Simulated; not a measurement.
# LaLuAs2: how the settings move a single-point run

Aim: see which settings change the result for LaLuAs2, by how much, and at what cost. The cell is built on a prototype (ordering on rocksalt) and needn't be the phase found in nature.

Program: an electronic-structure code. Level of theory: reference: DFT, PBE, plane waves, PAW. These are calculated values, not measurements.

1 further run of the same task is left out (it didn't finish). Runs told in other sessions of the task aren't counted.

## Step 1: The structure to begin with

Symmetry: R-3m, No. 166, trigonal system. Conventional cell: a = 4.206 Å, b = 4.206 Å, c = 20.525 Å, α = 90.00°, β = 90.00°, γ = 120.00°. Around La (site symmetry -3m) lie 6 As at 3.05 Å. Around Lu (site symmetry -3m) lie 6 As at 2.89 Å. As (site symmetry 3m) has 3 Lu at 2.89 Å and 3 La at 3.05 Å in its first shell of neighbours.

Structure file:

```cif
data_structure
_symmetry_space_group_name_H-M 'P 1'
_symmetry_Int_Tables_number 1
_cell_length_a 7.2597
_cell_length_b 7.2597
_cell_length_c 7.2597
_cell_angle_alpha 33.678
_cell_angle_beta 33.678
_cell_angle_gamma 33.678
_cell_volume 104.82
loop_
_atom_site_label
_atom_site_type_symbol
_atom_site_fract_x
_atom_site_fract_y
_atom_site_fract_z
_atom_site_occupancy
La1 La 0.00000 0.00000 0.00000 1
Lu1 Lu 0.50000 0.50000 0.50000 1
As1 As 0.24336 0.24336 0.24336 1
As2 As 0.75664 0.75664 0.75664 1
```

## Step 2: The reference run

input.yaml reads:

```yaml
crystal:
  lattice:
    - [2.1030128214, 1.2141750185, 6.8415684001]
    - [-2.1030128214, 1.2141750185, 6.8415684001]
    - [0.0, -2.4283500371, 6.8415684001]
  atoms:
    - { symbol: La, position: [1.0, 0.0, 0.0] }
    - { symbol: Lu, position: [0.5, 0.5, 0.5] }
    - { symbol: As, position: [0.2433640479, 0.2433640479, 0.2433640479] }
    - { symbol: As, position: [0.7566359521, 0.7566359521, 0.7566359521] }
kpoints:
  mp_grid: { grid: [6, 6, 6] }
hamiltonian:
  xc: pbe
scf:
  occupations: { method: fermi_dirac, width: 0.02 }
  n_extra_bands: 5
output:
  forces: true
  stress: true
  eigenvalues: true
  write_density: true
  write_potential: true
  elf: true
  volumetric_format: npy
```

Run with:

```sh
$ dft run input.yaml --threads 4 --pin off --max-ram 3686MiB --backend cpu --events-out ev --progress --plain --runs-dir out
```

The main lines of its log:

```text
[...]
Basis set: ecut = 420 eV, 1985 PW (Γ), FFT grids on a1−a2, a2, −a2+a3, exchange–correlation on 60×100×60 points (8 copies of the dense FFT grid, shifted against one another)
[...]
k-points: 32 of 216
[...]
SCF iter   1: F=—  HF=-30700.716174 eV  |F-HF|=—  |Δ(HF+E_count)|=         —  Δρ=1.11e-3  dr2=2.25e-3  ethr=1.77e-3  ⟨swp⟩=7.1  Hψ=5375  notcnv=0
preconditioner: auto → Resta (q_TF=auto, 2.526 Å⁻¹)  ε∞=7.9  [insulator: Δε(μ)=0.086 eV  Ē_g=8.259 eV  σ=0.020 eV  W_gap=0.79  n_scr=28 (ndim 8)  ℏωp=21.8 eV  f_vac=0.000  D(μ)=0.42/eV (n_scr^D=0)  ε∞_Penn≈7.9]
SCF iter   2: F=—  HF=-30700.713871 eV  |F-HF|=—  |Δ(HF+E_count)|=   2.30e-3  Δρ=5.31e-4  dr2=3.65e-4  ethr=3.42e-6  ⟨swp⟩=3.5  Hψ=4016  notcnv=0  defer=27
[...]
SCF iter   6: F=—  HF=-30700.713892 eV  |F-HF|=—  |Δ(HF+E_count)|=   9.00e-7  Δρ=2.05e-5  dr2=6.34e-7  ethr=3.89e-9  ⟨swp⟩=2.5  Hψ=2376  notcnv=0  defer=27
SCF iter   7: F=-30700.713892 eV  HF=-30700.713892 eV  |F-HF|=2.25e-8  |Δ(HF+E_count)|=   1.11e-7  Δρ=5.80e-6  dr2=6.28e-8  ethr=1.52e-10  ⟨swp⟩=16.0  Hψ=13717  notcnv=0
[...]
SCF converged after 7 iterations
Free energy (F): -30700.713892 eV
[...]
E sigma→0 (E₀):  -30700.713548 eV
[...]
Fermi energy:    11.413409 eV
[...]
  P = ⅓ Tr σ = 0.2922 GPa (2.922 kbar)
[...]
```

Wall time 6.1 s (4 threads of Arm Neoverse N1, shared host); peak memory 0.52 GiB.

## Step 3: Variant: dispersion d4

Changes to input.yaml since step 2:

```diff
@@ -14,2 +14,3 @@
   xc: pbe
+  dispersion: d4
 scf:
@@ -21,5 +22 @@
   eigenvalues: true
-  write_density: true
-  write_potential: true
-  elf: true
-  volumetric_format: npy
```

Run with:

```sh
$ dft run input.yaml --threads 4 --pin off --max-ram 3686MiB --backend cpu --events-out ev --progress --plain --runs-dir out
```

What it wrote, cut to the lines that bear on the results:

```text
Warning: RAYON_NUM_THREADS=4 ignored (pool sized by the plan → 4); use --threads N
[...]
scf.n_extra_bands = 5 over 33 filled bands (N_el = 66.0): the run solves 38 bands
[...]
Pseudopotentials: kind: paw
Pseudopotential: La, paw, valence charge 11, recommended cutoff 420 eV (normal), La.paw
Pseudopotential: Lu, paw, valence charge 25, recommended cutoff 420 eV (normal), Lu.paw
Pseudopotential: As, paw, valence charge 15, recommended cutoff 420 eV (normal), As.paw
Functional definition: PBE
[...]
Crystal: 4 atoms, lattice volume = 104.817 Å³
Basis set: ecut = 420 eV, 1985 PW (Γ), FFT grids on a1−a3, a2−a3, a3, exchange–correlation on 60×60×100 points (8 copies of the dense FFT grid, shifted against one another)
Bands: 38, of which v1, the nominal top of the filled ones, is band 33 counted from 1 (32 counted from 0)
Symmetry: 12 space group operations
Space group: R-3m (ITA 166), of the structure as read, at distance tolerance 4.7e-5 Å
k-points: 32 of 216
[...]
SCF iter   1: F=—  HF=-30702.077367 eV  |F-HF|=—  |Δ(HF+E_count)|=         —  Δρ=1.11e-3  dr2=2.25e-3  ethr=1.77e-3  ⟨swp⟩=7.2  Hψ=5401  notcnv=0
[...]
SCF iter   7: F=-30702.075285 eV  HF=-30702.075285 eV  |F-HF|=3.15e-8  |Δ(HF+E_count)|=   3.57e-8  Δρ=5.31e-6  dr2=5.73e-8  ethr=1.52e-10  ⟨swp⟩=11.6  Hψ=8775  notcnv=0
[...]
SCF converged after 7 iterations
Free energy (F): -30702.075285 eV
[...]
E sigma→0 (E₀):  -30702.074941 eV
Entropy (-TS):   -0.000689 eV (-0.172 meV/atom)
Fermi energy:    11.413407 eV
[...]
--- Forces (eV/Å), atoms counted from 1 ---
  atom   1  La    -0.00000000    -0.00000000    -0.00000000
  atom   2  Lu     0.00000000    -0.00000000     0.00000000
  atom   3  As     0.00000000    -0.00000000     0.04023954
  atom   4  As     0.00000000     0.00000000    -0.04023954
[...]
--- Stress (GPa, compression-positive) ---
       -1.775517       0.000000      -0.000000
        0.000000      -1.775517       0.000000
       -0.000000       0.000000      -1.953625
  P = ⅓ Tr σ = -1.8349 GPa (-18.349 kbar)
--- Band table (eV; the first three rows and the last of 32) ---
[...]
```

It took 4.5 s on 4 threads of Arm Neoverse N1, shared host; peak memory 0.52 GiB.

The energy moves by -340.3 meV/atom, nearly all of it the dispersion term itself (-340.3 meV/atom); that offset belongs to the model and is no gain or loss of stability; the pressure goes from 0.3 to -1.8 GPa.

## Step 4: Changing settings: n_extra_bands 24

Changes to input.yaml since step 2:

```diff
@@ -16,3 +16,3 @@
   occupations: { method: fermi_dirac, width: 0.02 }
-  n_extra_bands: 5
+  n_extra_bands: 24
 output:
@@ -21,5 +21 @@
   eigenvalues: true
-  write_density: true
-  write_potential: true
-  elf: true
-  volumetric_format: npy
```

Run with:

```sh
$ dft run input.yaml --threads 4 --pin off --max-ram 3686MiB --backend cpu --events-out ev --progress --plain --runs-dir out
```

What it wrote, cut to the lines that bear on the results:

```text
Warning: RAYON_NUM_THREADS=4 ignored (pool sized by the plan → 4); use --threads N
[...]
scf.n_extra_bands = 24 over 33 filled bands (N_el = 66.0): the run solves 57 bands
[...]
Pseudopotentials: kind: paw
Pseudopotential: La, paw, valence charge 11, recommended cutoff 420 eV (normal), La.paw
Pseudopotential: Lu, paw, valence charge 25, recommended cutoff 420 eV (normal), Lu.paw
Pseudopotential: As, paw, valence charge 15, recommended cutoff 420 eV (normal), As.paw
Functional definition: PBE
[...]
Crystal: 4 atoms, lattice volume = 104.817 Å³
Basis set: ecut = 420 eV, 1985 PW (Γ), FFT grids on a1−a3, a2−a3, a3, exchange–correlation on 60×60×100 points (8 copies of the dense FFT grid, shifted against one another)
Bands: 57, of which v1, the nominal top of the filled ones, is band 33 counted from 1 (32 counted from 0)
Symmetry: 12 space group operations
[...]
k-points: 32 of 216
[...]
SCF iter   1: F=—  HF=-30700.717469 eV  |F-HF|=—  |Δ(HF+E_count)|=         —  Δρ=1.07e-3  dr2=2.03e-3  ethr=1.77e-3  ⟨swp⟩=5.1  Hψ=8077  notcnv=0  defer=159
[...]
SCF iter   8: F=-30700.713892 eV  HF=-30700.713892 eV  |F-HF|=2.57e-8  |Δ(HF+E_count)|=   3.59e-9  Δρ=1.57e-6  dr2=4.41e-9  ethr=1.17e-11  ⟨swp⟩=5.0  Hψ=6086  notcnv=0
[...]
SCF converged after 8 iterations
Free energy (F): -30700.713892 eV
[...]
E sigma→0 (E₀):  -30700.713548 eV
Entropy (-TS):   -0.000689 eV (-0.172 meV/atom)
Fermi energy:    11.413415 eV
[...]
--- Forces (eV/Å), atoms counted from 1 ---
  atom   1  La     0.00000000    -0.00000000     0.00000000
  atom   2  Lu    -0.00000000     0.00000000     0.00000000
  atom   3  As     0.00000000    -0.00000000     0.04649174
  atom   4  As     0.00000000     0.00000000    -0.04649174
[...]
--- Stress (GPa, compression-positive) ---
        0.355082       0.000000      -0.000000
        0.000000       0.355082       0.000000
       -0.000000       0.000000       0.166928
  P = ⅓ Tr σ = 0.2924 GPa (2.924 kbar)
--- Band table (eV; the first three rows and the last of 32) ---
[...]
```

Wall time 5.8 s (4 threads of Arm Neoverse N1, shared host); peak memory 0.57 GiB.

With the changed band count the energy agrees within 0.5 meV/atom.

## Step 5: Changing settings: ecutwfc 250

Changes to input.yaml since step 2:

```diff
@@ -21,5 +21,3 @@
   eigenvalues: true
-  write_density: true
-  write_potential: true
-  elf: true
-  volumetric_format: npy
+basis:
+  ecutwfc: 250
```

Run with:

```sh
$ dft run input.yaml --threads 4 --pin off --max-ram 3686MiB --backend cpu --events-out ev --progress --plain --runs-dir out
```

What it wrote, cut to the lines that bear on the results:

```text
Warning: basis.ecutwfc = 250 eV is below the records' recommended 420 eV, and the density's cutoff is lower with it unless basis.ecutrho_ratio is high enough to keep the records' density cutoff: compare with a run at a higher cutoff
Warning: RAYON_NUM_THREADS=4 ignored (pool sized by the plan → 4); use --threads N
[...]
scf.n_extra_bands = 5 over 33 filled bands (N_el = 66.0): the run solves 38 bands
[...]
Pseudopotentials: kind: paw
Pseudopotential: La, paw, valence charge 11, recommended cutoff 420 eV (normal), La.paw
Pseudopotential: Lu, paw, valence charge 25, recommended cutoff 420 eV (normal), Lu.paw
Pseudopotential: As, paw, valence charge 15, recommended cutoff 420 eV (normal), As.paw
Functional definition: PBE
[...]
Crystal: 4 atoms, lattice volume = 104.817 Å³
Basis set: ecut = 250 eV, 923 PW (Γ), FFT grids on a1−a3, a2−a3, a3, exchange–correlation on 48×48×80 points (8 copies of the dense FFT grid, shifted against one another)
[...]
Symmetry: 12 space group operations
Space group: R-3m (ITA 166), of the structure as read, at distance tolerance 4.7e-5 Å
k-points: 32 of 216
[...]
SCF iter   1: F=—  HF=-30698.642968 eV  |F-HF|=—  |Δ(HF+E_count)|=         —  Δρ=6.05e-3  dr2=1.89e-2  ethr=1.77e-3  ⟨swp⟩=5.0  Hψ=3994  notcnv=0
[...]
SCF iter   8: F=-30698.311505 eV  HF=-30698.311505 eV  |F-HF|=4.28e-9  |Δ(HF+E_count)|=   1.11e-7  Δρ=5.14e-6  dr2=3.20e-8  ethr=1.52e-10  ⟨swp⟩=8.5  Hψ=4966  notcnv=0
[...]
SCF converged after 8 iterations
Free energy (F): -30698.311505 eV
[...]
E sigma→0 (E₀):  -30698.311144 eV
Entropy (-TS):   -0.000722 eV (-0.180 meV/atom)
Fermi energy:    11.402135 eV
[...]
--- Forces (eV/Å), atoms counted from 1 ---
  atom   1  La    -0.00000000     0.00000000    -0.00000000
  atom   2  Lu     0.00000000     0.00000000     0.00000000
  atom   3  As     0.00000000    -0.00000000     0.12917690
  atom   4  As     0.00000000     0.00000000    -0.12917690
[...]
--- Stress (GPa, compression-positive) ---
        0.734140       0.000000      -0.000000
        0.000000       0.734140       0.000000
       -0.000000       0.000000       0.685134
  P = ⅓ Tr σ = 0.7178 GPa (7.178 kbar)
--- Band table (eV; the first three rows and the last of 32) ---
[...]
```

Run time: 2.1 s. Hardware: 4 threads of Arm Neoverse N1, shared host; peak memory 0.43 GiB.

Changing the cutoff moves the energy by +600.6 meV/atom, and the pressure goes from 0.3 to 0.7 GPa and the largest force goes from 0.05 to 0.13 eV/Å. The lower cutoff gives the higher energy: the smaller basis describes the state less well. The log warns that the cutoff is under what these potentials recommend, so the shift is basis error.

## Step 6: Changed: mp_grid.grid [2, 2, 2]

Changes to input.yaml since step 2:

```diff
@@ -11,3 +11,3 @@
 kpoints:
-  mp_grid: { grid: [6, 6, 6] }
+  mp_grid: { grid: [2, 2, 2] }
 hamiltonian:
@@ -21,5 +21 @@
   eigenvalues: true
-  write_density: true
-  write_potential: true
-  elf: true
-  volumetric_format: npy
```

Run with:

```sh
$ dft run input.yaml --threads 4 --pin off --max-ram 3686MiB --backend cpu --events-out ev --progress --plain --runs-dir out
```

What it wrote, cut to the lines that bear on the results:

```text
Warning: RAYON_NUM_THREADS=4 ignored (pool sized by the plan → 4); use --threads N
[...]
scf.n_extra_bands = 5 over 33 filled bands (N_el = 66.0): the run solves 38 bands
[...]
Pseudopotentials: kind: paw
Pseudopotential: La, paw, valence charge 11, recommended cutoff 420 eV (normal), La.paw
Pseudopotential: Lu, paw, valence charge 25, recommended cutoff 420 eV (normal), Lu.paw
Pseudopotential: As, paw, valence charge 15, recommended cutoff 420 eV (normal), As.paw
Functional definition: PBE
[...]
Crystal: 4 atoms, lattice volume = 104.817 Å³
Basis set: ecut = 420 eV, 1985 PW (Γ), FFT grids on a1−a3, a2−a3, a3, exchange–correlation on 60×60×100 points (8 copies of the dense FFT grid, shifted against one another)
Bands: 38, of which v1, the nominal top of the filled ones, is band 33 counted from 1 (32 counted from 0)
Symmetry: 12 space group operations
Space group: R-3m (ITA 166), of the structure as read, at distance tolerance 4.7e-5 Å
k-points: 4 of 8
[...]
SCF iter   1: F=—  HF=-30699.991570 eV  |F-HF|=—  |Δ(HF+E_count)|=         —  Δρ=4.55e-3  dr2=5.62e-2  ethr=1.77e-3  ⟨swp⟩=8.0  Hψ=679  notcnv=0
[...]
SCF iter   8: F=-30699.978342 eV  HF=-30699.978342 eV  |F-HF|=7.69e-8  |Δ(HF+E_count)|=   9.17e-8  Δρ=7.15e-6  dr2=6.80e-8  ethr=1.52e-10  ⟨swp⟩=13.5  Hψ=1070  notcnv=0
[...]
SCF converged after 8 iterations
Free energy (F): -30699.978342 eV
[...]
E sigma→0 (E₀):  -30699.978341 eV
Entropy (-TS):   -0.000003 eV (-0.001 meV/atom)
Fermi energy:    11.371066 eV
[...]
--- Forces (eV/Å), atoms counted from 1 ---
  atom   1  La    -0.00000000    -0.00000000     0.00000000
  atom   2  Lu     0.00000000     0.00000000    -0.00000000
  atom   3  As    -0.00000000     0.00000000    -0.14642346
  atom   4  As     0.00000000    -0.00000000     0.14642346
[...]
--- Stress (GPa, compression-positive) ---
        0.480914       0.000000      -0.000000
        0.000000       0.480914       0.000000
       -0.000000       0.000000      -3.177992
  P = ⅓ Tr σ = -0.7387 GPa (-7.387 kbar)
--- Band table (eV) ---
[...]
```

Run time: 1.1 s. Hardware: 4 threads of Arm Neoverse N1, shared host; peak memory 0.41 GiB.

Changing the k-point mesh moves the energy by +183.9 meV/atom, and the pressure goes from 0.3 to -0.7 GPa and the largest force goes from 0.05 to 0.15 eV/Å. Sampling errors of the energy have no fixed sign.

## Step 7: Changed: mp_grid.grid [3, 3, 3]

Changes to input.yaml since step 2:

```diff
@@ -11,3 +11,3 @@
 kpoints:
-  mp_grid: { grid: [6, 6, 6] }
+  mp_grid: { grid: [3, 3, 3] }
 hamiltonian:
@@ -21,5 +21 @@
   eigenvalues: true
-  write_density: true
-  write_potential: true
-  elf: true
-  volumetric_format: npy
```

Run with:

```sh
$ dft run input.yaml --threads 4 --pin off --max-ram 3686MiB --backend cpu --events-out ev --progress --plain --runs-dir out
```

What it wrote, cut to the lines that bear on the results:

```text
Warning: RAYON_NUM_THREADS=4 ignored (pool sized by the plan → 4); use --threads N
[...]
scf.n_extra_bands = 5 over 33 filled bands (N_el = 66.0): the run solves 38 bands
[...]
Pseudopotentials: kind: paw
Pseudopotential: La, paw, valence charge 11, recommended cutoff 420 eV (normal), La.paw
Pseudopotential: Lu, paw, valence charge 25, recommended cutoff 420 eV (normal), Lu.paw
Pseudopotential: As, paw, valence charge 15, recommended cutoff 420 eV (normal), As.paw
Functional definition: PBE
[...]
Crystal: 4 atoms, lattice volume = 104.817 Å³
Basis set: ecut = 420 eV, 1985 PW (Γ), FFT grids on a1−a3, a2−a3, a3, exchange–correlation on 60×60×100 points (8 copies of the dense FFT grid, shifted against one another)
Bands: 38, of which v1, the nominal top of the filled ones, is band 33 counted from 1 (32 counted from 0)
Symmetry: 12 space group operations
[...]
k-points: 6 of 27
[...]
SCF iter   1: F=—  HF=-30700.518347 eV  |F-HF|=—  |Δ(HF+E_count)|=         —  Δρ=1.30e-3  dr2=4.43e-3  ethr=1.77e-3  ⟨swp⟩=7.3  Hψ=993  notcnv=0
[...]
SCF iter   8: F=-30700.515638 eV  HF=-30700.515638 eV  |F-HF|=1.31e-8  |Δ(HF+E_count)|=   1.46e-7  Δρ=3.10e-6  dr2=9.36e-9  ethr=1.52e-10  ⟨swp⟩=12.2  Hψ=1487  notcnv=0
[...]
SCF converged after 8 iterations
Free energy (F): -30700.515638 eV
[...]
E sigma→0 (E₀):  -30700.512557 eV
Entropy (-TS):   -0.006164 eV (-1.541 meV/atom)
Fermi energy:    11.462343 eV
[...]
--- Forces (eV/Å), atoms counted from 1 ---
  atom   1  La    -0.00000000     0.00000000    -0.00000000
  atom   2  Lu     0.00000000     0.00000000     0.00000000
  atom   3  As     0.00000000    -0.00000000     0.00980007
  atom   4  As     0.00000000     0.00000000    -0.00980007
[...]
--- Stress (GPa, compression-positive) ---
        0.744549       0.000000      -0.000000
        0.000000       0.744549       0.000000
       -0.000000       0.000000      -0.547434
  P = ⅓ Tr σ = 0.3139 GPa (3.139 kbar)
--- Band table (eV; the first three rows and the last of 6) ---
[...]
```

It took 1.4 s on 4 threads of Arm Neoverse N1, shared host; peak memory 0.44 GiB.

Changing the k-point mesh moves the energy by +49.6 meV/atom, and the largest force goes from 0.05 to 0.01 eV/Å. The energy is not variational in the mesh, so the sign tells nothing.

## Step 8: Variant: ecutwfc 750

Changes to input.yaml since step 2:

```diff
@@ -21,5 +21,3 @@
   eigenvalues: true
-  write_density: true
-  write_potential: true
-  elf: true
-  volumetric_format: npy
+basis:
+  ecutwfc: 750
```

Run with:

```sh
$ dft run input.yaml --threads 4 --pin off --max-ram 3686MiB --backend cpu --events-out ev --progress --plain --runs-dir out
```

What it wrote, cut to the lines that bear on the results:

```text
Warning: RAYON_NUM_THREADS=4 ignored (pool sized by the plan → 4); use --threads N
[...]
scf.n_extra_bands = 5 over 33 filled bands (N_el = 66.0): the run solves 38 bands
[...]
Pseudopotentials: kind: paw
Pseudopotential: La, paw, valence charge 11, recommended cutoff 420 eV (normal), La.paw
Pseudopotential: Lu, paw, valence charge 25, recommended cutoff 420 eV (normal), Lu.paw
Pseudopotential: As, paw, valence charge 15, recommended cutoff 420 eV (normal), As.paw
Functional definition: PBE
[...]
Crystal: 4 atoms, lattice volume = 104.817 Å³
Basis set: ecut = 750 eV, 4891 PW (Γ), FFT grids on a1−a3, a2−a3, a3, exchange–correlation on 80×80×144 points (8 copies of the dense FFT grid, shifted against one another)
Bands: 38, of which v1, the nominal top of the filled ones, is band 33 counted from 1 (32 counted from 0)
Symmetry: 12 space group operations
[...]
k-points: 32 of 216
[...]
SCF iter   1: F=—  HF=-30700.720912 eV  |F-HF|=—  |Δ(HF+E_count)|=         —  Δρ=1.12e-3  dr2=2.27e-3  ethr=1.77e-3  ⟨swp⟩=8.5  Hψ=5783  notcnv=0
[...]
SCF iter   7: F=-30700.716836 eV  HF=-30700.716836 eV  |F-HF|=2.08e-8  |Δ(HF+E_count)|=   2.41e-8  Δρ=6.48e-6  dr2=4.82e-8  ethr=1.52e-10  ⟨swp⟩=13.7  Hψ=8559  notcnv=0
[...]
SCF converged after 7 iterations
Free energy (F): -30700.716836 eV
[...]
E sigma→0 (E₀):  -30700.716491 eV
Entropy (-TS):   -0.000689 eV (-0.172 meV/atom)
Fermi energy:    11.413202 eV
[...]
--- Forces (eV/Å), atoms counted from 1 ---
  atom   1  La     0.00000000     0.00000000     0.00000000
  atom   2  Lu    -0.00000000     0.00000000    -0.00000000
  atom   3  As     0.00000000    -0.00000000     0.04627210
  atom   4  As     0.00000000     0.00000000    -0.04627210
[...]
--- Stress (GPa, compression-positive) ---
        0.353465       0.000000      -0.000000
        0.000000       0.353465       0.000000
       -0.000000       0.000000       0.165035
  P = ⅓ Tr σ = 0.2907 GPa (2.907 kbar)
--- Band table (eV; the first three rows and the last of 32) ---
[...]
```

It took 9.7 s on 4 threads of Arm Neoverse N1, shared host; peak memory 0.76 GiB.

Changing the cutoff moves the energy by -0.7 meV/atom. More plane waves (750 against 420 eV) lower the energy, so the reference carries at least that much basis error.

## Step 9: Comparison

| run | ending | energy change | pressure (GPa) | gap (eV) | force (eV/Å) | cycles | time |
| --- | --- | --- | --- | --- | --- | --- | --- |
| reference | converged | 0 | 0.3 | 0.00 | 0.05 | 7 | 6.1 s |
| 1: dispersion d4 | converged | -340.3 meV/atom (offset of the dispersion model) | -1.8 | 0.00 | 0.04 | 7 | 4.5 s |
| 2: n_extra_bands 24 | converged | 0.0 meV/atom | 0.3 | 0.00 | 0.05 | 8 | 5.8 s |
| 3: ecutwfc 250 | converged | +600.6 meV/atom | 0.7 | 0.00 | 0.13 | 8 | 2.1 s |
| 4: mp_grid.grid [2, 2, 2] | converged | +183.9 meV/atom | -0.7 | 0.00 | 0.15 | 8 | 1.1 s |
| 5: mp_grid.grid [3, 3, 3] | converged | +49.6 meV/atom | 0.3 | 0.00 | 0.01 | 8 | 1.4 s |
| 6: ecutwfc 750 | converged | -0.7 meV/atom | 0.3 | 0.00 | 0.05 | 7 | 9.7 s |

Times don't compare one to one where runs were asked for different outputs or read a saved state (see the inputs); cycles may leave out searches for a lower state.

Residual by cycle in the longest SCF loop of each run; runs are numbered as in the table. The quantity is the density residual dr2, in eV.

```
cycle  reference    run 1    run 2    run 3    run 4    run 5    run 6
    1    0.00225  0.00225  0.00203   0.0189   0.0562  0.00443  0.00227
    2     3.6e-4   3.6e-4   4.4e-4   0.0742   0.0139  0.00109   3.5e-4
    3     6.6e-5   8.8e-5   1.1e-4   0.0109  0.00256   1.3e-4   1.9e-4
    4     1.3e-5   1.5e-5   2.5e-5  0.00127   6.9e-4   2.1e-5   1.7e-5
    5     2.6e-6   3.3e-6   1.9e-6   6.9e-5   8.7e-5   2.0e-6   3.1e-6
    6     6.3e-7   6.7e-7   1.3e-7   1.2e-5   4.6e-6   8.0e-7   3.3e-7
    7     6.3e-8   5.7e-8   7.7e-9   1.7e-7   3.6e-7   1.3e-7   4.8e-8
    8          -        -   4.4e-9   3.2e-8   6.8e-8   9.4e-9        -
```

What this shows: Of the converged runs whose energies compare with the reference's, «ecutwfc 250» moves the energy most (+600.6 meV/atom). Run 3 ran under the cutoff that the potentials recommend, as the log warns, so basis error is mixed into its values, and swamps them where the cutoff is far short. Of the variants the dearest is «ecutwfc 750» (9.7 s), the cheapest «mp_grid.grid [2, 2, 2]» (1.1 s), on a shared host.
